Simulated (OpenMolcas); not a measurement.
**C7H8O (SMILES OCc1ccccc1), step by step**

Wanted: a single-point energy (HF/ANO-S-MB), then a single-point energy (CASSCF(10,10)/ANO-S-VDZ), then the energy (CASPT2(10,10)/ANO-S-VDZ) of C7H8O. 

Program for the calculation: OpenMolcas 26.06.

### 1 Starting point

C7H8O has 16 atoms, charge 0, and is taken as a singlet. As SMILES, `OCc1ccccc1`. The coordinates come from a GFN2-xTB relaxation. This is one conformer, not always the lowest.

Bond lengths: O1–C2 1.414 Å, C2–C3 1.508 Å, C3–C4 1.390 Å, C4–C5 1.383 Å, C5–C6 1.385 Å, C6–C7 1.384 Å, C3–C8 1.388 Å, C7–C8 1.384 Å, O1–H9 0.964 Å, C2–H10 1.100 Å, C2–H11 1.093 Å, C4–H12 1.080 Å, C5–H13 1.080 Å, C6–H14 1.080 Å, C7–H15 1.080 Å, C8–H16 1.081 Å. Some angles: O1–C2–C3 112.1°, C2–C3–C4 119.9°, C2–C3–C8 120.9°, C4–C3–C8 119.1°, C3–C4–C5 120.4°, C4–C5–C6 120.1°, C5–C6–C7 119.8°, C6–C7–C8 120.1°, C3–C8–C7 120.5°, O1–C2–H10 110.3°.

### 2 The energy at HF/ANO-S-MB (run 1)

step1.input reads:

```
* C7H8O Hartree-Fock
&GATEWAY
Coord
16
angstrom
O        2.036120      -1.887790       0.541580
C        1.253240      -0.992110       1.306670
C        0.315600      -0.181070       0.447840
C        0.820040       0.813320      -0.381510
C       -0.024490       1.530390      -1.209260
C       -1.382940       1.260330      -1.217700
C       -1.892530       0.268410      -0.397950
C       -1.046150      -0.451330       0.427920
H        1.446690      -2.447030       0.023590
H        0.684670      -1.540530       2.072460
H        1.974500      -0.340850       1.807900
H        1.880700       1.016500      -0.375410
H        0.376810       2.302940      -1.848710
H       -2.043010       1.821560      -1.862570
H       -2.950990       0.052470      -0.402370
H       -1.448260      -1.225200       1.067500
Basis=ANO-S-MB
Group=NoSym
&SEWARD
&SCF
PrOrbitals=0
```

Launch:

```sh
$ export MOLCAS_MEM=1860
$ pymolcas step1.input > step1.log
```

Standard output:

```text
--- Start Module: gateway ---
[...]
--- Stop Module: gateway /rc=_RC_ALL_IS_WELL_ ---
--- Start Module: seward ---
[...]
      Basis functions           48
--- Stop Module: seward /rc=_RC_ALL_IS_WELL_ ---
[...]
--- Start Module: scf ---
[...]
       Convergence after  11 Iterations
[...]
::    Total SCF energy                               -343.9128120341
[...]
      Total spin, S                                     0.0000000000
[...]
      Total electronic charge=   58.000000
      Total            charge=   -0.000000
[...]
      Dipole Moment (debye):
      Origin of the operator (angstrom)=    0.0833   -0.0332   -0.0291
                   X= -1.4697E+00               Y= -2.0905E-01               Z= -2.0373E-01           Total=  1.4984E+00
      Quadrupole Moment (debye*angstrom):
[...]
--- Stop Module: scf /rc=_RC_ALL_IS_WELL_ ---
[...]
```

It took 3.9 s on 1 thread of Arm Neoverse V2, shared host; peak memory 0.38 GiB.

### 3 A single-point energy at CASSCF(10,10)/ANO-S-VDZ (RICD fitting) (run 2)

step2.input reads:

```
* C7H8O CASSCF
&gateway
coord
16
angstrom
O        2.036120      -1.887790       0.541580
C        1.253240      -0.992110       1.306670
C        0.315600      -0.181070       0.447840
C        0.820040       0.813320      -0.381510
C       -0.024490       1.530390      -1.209260
C       -1.382940       1.260330      -1.217700
C       -1.892530       0.268410      -0.397950
C       -1.046150      -0.451330       0.427920
H        1.446690      -2.447030       0.023590
H        0.684670      -1.540530       2.072460
H        1.974500      -0.340850       1.807900
H        1.880700       1.016500      -0.375410
H        0.376810       2.302940      -1.848710
H       -2.043010       1.821560      -1.862570
H       -2.950990       0.052470      -0.402370
H       -1.448260      -1.225200       1.067500
basis = ANO-S-MB
group = NoSym
&seward
&rasscf
fileorb = $CurrDir/step1.ScfOrb
spin = 1
nactel = 10 0 0
inactive = 24
ras2 = 10
orblisting = Nothing
>>> COPY $Project.RunFile RUNFIL1
>>> COPY $Project.RasOrb INPORB
&gateway
coord
16
angstrom
O        2.036120      -1.887790       0.541580
C        1.253240      -0.992110       1.306670
C        0.315600      -0.181070       0.447840
C        0.820040       0.813320      -0.381510
C       -0.024490       1.530390      -1.209260
C       -1.382940       1.260330      -1.217700
C       -1.892530       0.268410      -0.397950
C       -1.046150      -0.451330       0.427920
H        1.446690      -2.447030       0.023590
H        0.684670      -1.540530       2.072460
H        1.974500      -0.340850       1.807900
H        1.880700       1.016500      -0.375410
H        0.376810       2.302940      -1.848710
H       -2.043010       1.821560      -1.862570
H       -2.950990       0.052470      -0.402370
H       -1.448260      -1.225200       1.067500
basis = ANO-S-VDZ
group = NoSym
ricd
&seward
>>> COPY $Project.RunFile RUNFIL2
&expbas
&rasscf
fileorb = $Project.ExpOrb
spin = 1
nactel = 10 0 0
inactive = 24
ras2 = 10
orblisting = Nothing
```

Launch:

```sh
$ export MOLCAS_MEM=1860
$ pymolcas step2.input > step2.log
```

Standard output:

```text
--- Start Module: gateway ---
[...]
--- Stop Module: gateway /rc=_RC_ALL_IS_WELL_ ---
[...]
      Basis functions           48
[...]
      Number of active orbitals                 10
[...]
      Spin quantum number                      0.0
[...]
      Active orbitals                           10
[...]
      Number of CSFs                         19404
[...]
      Number of root(s) required                 1
[...]
      Convergence after 16 iterations
[...]
      printout of CI-coefficients larger than  0.05 for root  1
      energy=    -344.025933
      conf/sym  1111111111     Coeff  Weight
             1  2222200000   0.92605 0.85756
            27  2222020000  -0.15315 0.02345
            43  222udud000  -0.12314 0.01516
            90  u222du0d00   0.10774 0.01161
           104  2220202000  -0.15200 0.02311
           151  u22d20ud00   0.11010 0.01212
[...]
      Natural orbitals and occupation numbers for root  1
      sym 1:   1.959820   1.975139   1.982754   1.893013   1.890068   0.110323   0.107602   0.039801   0.017414   0.024067
      ************************************************************************************************************************
      *                                                    Final results                                                     *
[...]
::    RASSCF root number  1 Total energy:   -344.02593311
[...]
      Basis functions           88
[...]
--- Start Module: expbas ---
[...]
--- Stop Module: expbas /rc=_RC_ALL_IS_WELL_ ---
--- Start Module: rasscf ---
[...]
      Convergence after 13 iterations
[...]
      Natural orbitals and occupation numbers for root  1
      sym 1:   1.958227   1.973343   1.980761   1.900395   1.897503   0.103698   0.101026   0.039910   0.019381   0.025758
      ************************************************************************************************************************
      *                                                    Final results                                                     *
[...]
::    RASSCF root number  1 Total energy:   -344.60077293
[...]
      Total electronic charge=   58.000000
      Total            charge=   -0.000000
[...]
      Dipole Moment (debye):
      Origin of the operator (angstrom)=    0.0833   -0.0332   -0.0291
                   X= -2.3033E+00               Y=  3.8269E-01               Z= -1.5121E-01           Total=  2.3397E+00
      Quadrupole Moment (debye*angstrom):
[...]
--- Stop Module: rasscf /rc=_RC_ALL_IS_WELL_ ---
[...]
```

It took 13 s on 1 thread of Arm Neoverse V2, shared host; peak memory 0.38 GiB.

### 4 A single-point energy at CASPT2(10,10)/ANO-S-VDZ (RICD fitting, ipea shift 0.25 Eh, pt2 variant SS) (run 3)

step3.inp reads:

```
&GATEWAY
  Coord
  16
  angstrom
  O        2.036120      -1.887790       0.541580
  C        1.253240      -0.992110       1.306670
  C        0.315600      -0.181070       0.447840
  C        0.820040       0.813320      -0.381510
  C       -0.024490       1.530390      -1.209260
  C       -1.382940       1.260330      -1.217700
  C       -1.892530       0.268410      -0.397950
  C       -1.046150      -0.451330       0.427920
  H        1.446690      -2.447030       0.023590
  H        0.684670      -1.540530       2.072460
  H        1.974500      -0.340850       1.807900
  H        1.880700       1.016500      -0.375410
  H        0.376810       2.302940      -1.848710
  H       -2.043010       1.821560      -1.862570
  H       -2.950990       0.052470      -0.402370
  H       -1.448260      -1.225200       1.067500
  Basis=ANO-S-VDZ
  Group=NoSym
  RICD

&SEWARD

&RASSCF
  FileOrb=$CurrDir/step2.RasOrb
  Spin=1
  Nactel=10 0 0
  Inactive=24
  Ras2=10
  OrbListing=Nothing

&CASPT2
  Imaginary=0.2
```

Launch:

```sh
$ export MOLCAS_MEM=1860
$ pymolcas step3.inp > step3.log
```

Standard output:

```text
--- Start Module: gateway ---
[...]
--- Stop Module: gateway /rc=_RC_ALL_IS_WELL_ ---
[...]
      Basis functions           88
[...]
--- Start Module: rasscf ---
[...]
      Number of active orbitals                 10
[...]
      Spin quantum number                      0.0
[...]
      Active orbitals                           10
[...]
      Number of CSFs                         19404
[...]
      Number of root(s) required                 1
[...]
      Convergence after  6 iterations
[...]
      printout of CI-coefficients larger than  0.05 for root  1
      energy=    -344.600773
      conf/sym  1111111111     Coeff  Weight
             1  2222200000   0.92847 0.86206
            27  2222020000  -0.14621 0.02138
            43  222udud000  -0.11633 0.01353
            90  u222du0d00   0.10862 0.01180
           104  2220202000  -0.14456 0.02090
           151  u22d20ud00   0.10954 0.01200
[...]
      Natural orbitals and occupation numbers for root  1
      sym 1:   1.958227   1.973343   1.980761   1.900395   1.897502   0.103698   0.101025   0.039910   0.019380   0.025757
      ************************************************************************************************************************
      *                                                    Final results                                                     *
[...]
::    RASSCF root number  1 Total energy:   -344.60077293
[...]
      Total electronic charge=   58.000000
      Total            charge=   -0.000000
[...]
      Dipole Moment (debye):
      Origin of the operator (angstrom)=    0.0833   -0.0332   -0.0291
                   X= -2.3031E+00               Y=  3.8255E-01               Z= -1.5116E-01           Total=  2.3395E+00
      Quadrupole Moment (debye*angstrom):
[...]
--- Stop Module: rasscf /rc=_RC_ALL_IS_WELL_ ---
[...]
--- Start Module: caspt2 ---
[...]
      E2 (Variational):          -0.5598314773
      Total energy:            -345.1606044039
[...]
      Reference weight:           0.82249
[...]
::    CASPT2 Root  1     Total energy:   -345.16060440
[...]
--- Stop Module: caspt2 /rc=_RC_ALL_IS_WELL_ ---
[...]
```

Run time: 14 s. Hardware: 1 thread of Arm Neoverse V2, shared host; peak memory 0.084 GiB.

### 5 Summary of results

| quantity | value |
| --- | --- |
| run 1, HF/ANO-S-MB: total energy | -343.91281 Eh |
| run 1, HF/ANO-S-MB: dipole moment | 1.50 D |
| run 1, HF/ANO-S-MB: HOMO energy | -12.22 eV |
| run 1, HF/ANO-S-MB: LUMO energy | 1.43 eV |
| run 1, HF/ANO-S-MB: HOMO–LUMO gap | 13.65 eV |
| run 2, CASSCF(10,10)/ANO-S-VDZ: total energy | -344.60077 Eh |
| run 2, CASSCF(10,10)/ANO-S-VDZ: dipole moment (CASSCF density) | 2.34 D |
| run 3, CASPT2(10,10)/ANO-S-VDZ: total energy | -345.16060 Eh |
| run 3, CASPT2(10,10)/ANO-S-VDZ: dipole moment (CASSCF density) | 2.34 D |

Mulliken charges (run 2, CASSCF(10,10)/ANO-S-VDZ) run from -0.56 on O1 to +0.35 on H9.
